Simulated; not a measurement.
# Re (sc type): a single-point run

Aim: a sound single-point run of Re (sc type).

Computed with an electronic-structure code (Kohn-Sham DFT, with the functional, basis and potentials that each input names (as first typed), unless a step's input says otherwise).

### Step 1. The starting structure

Symmetry: Pm-3m, No. 221, cubic system. Conventional cell: a = 1.946 Å, b = 1.946 Å, c = 1.946 Å, α = 90.00°, β = 90.00°, γ = 90.00°. Around Re (site symmetry m-3m) lie 6 Re at 1.95 Å.

Coordinates:

```
Re
1.0
     1.94601    0.00000    0.00000
     0.00000    1.94601    0.00000
     0.00000    0.00000    1.94601
Re
1
Direct
  0.00000 0.00000 0.00000
```

### Step 2. Input and run

Contents of input.yaml:

```yaml
crystal:
  lattice:
    - [1.94601082, 0.0, 0.0]
    - [0.0, 1.94601082, 0.0]
    - [0.0, 0.0, 1.94601082]
  atoms:
    - { symbol: Re, position: [0.0, 0.0, 0.0] }
kpoints:
  mp_grid: { grid: [15, 15, 15] }
scf:
  occupations: { method: fermi_dirac, width: 0.08 }
  max_iter: 50
hamiltonian:
  xc: pbe
  pseudopotentials: { kind: nc }
  hubbard: { sites: [{ species: Re, l: f, u_eff: 4.0 }] }
output:
  forces: true
  stress: true
  eigenvalues: true
```

Run with:

```sh
> dft run input.yaml --threads 1 --pin off --max-ram 2048MiB --backend cpu --events-out ev --progress --plain --runs-dir out
```

What happens when this is run?

The run ended at the input check. The line that matters: «inconsistent input (hamiltonian.hubbard.sites[].l, hamiltonian.hubbard.sites[].shell): hamiltonian.hubbard: the Re pseudopotential carries no l=3 pseudo-atomic shell — pick an l its table provides»

The suspect setting: hamiltonian.hubbard.sites is [{species: Re, l: f, u_eff: 4.0}]. There is no such shell to put a U on.

Fix: delete hamiltonian.hubbard.sites.

Cost: the run behind this lasted 0.04 s of wall time on one thread of Intel Xeon Platinum 8488C (Sapphire Rapids), with a peak memory of 0.062 GiB. The host was shared, and the program was a development build.
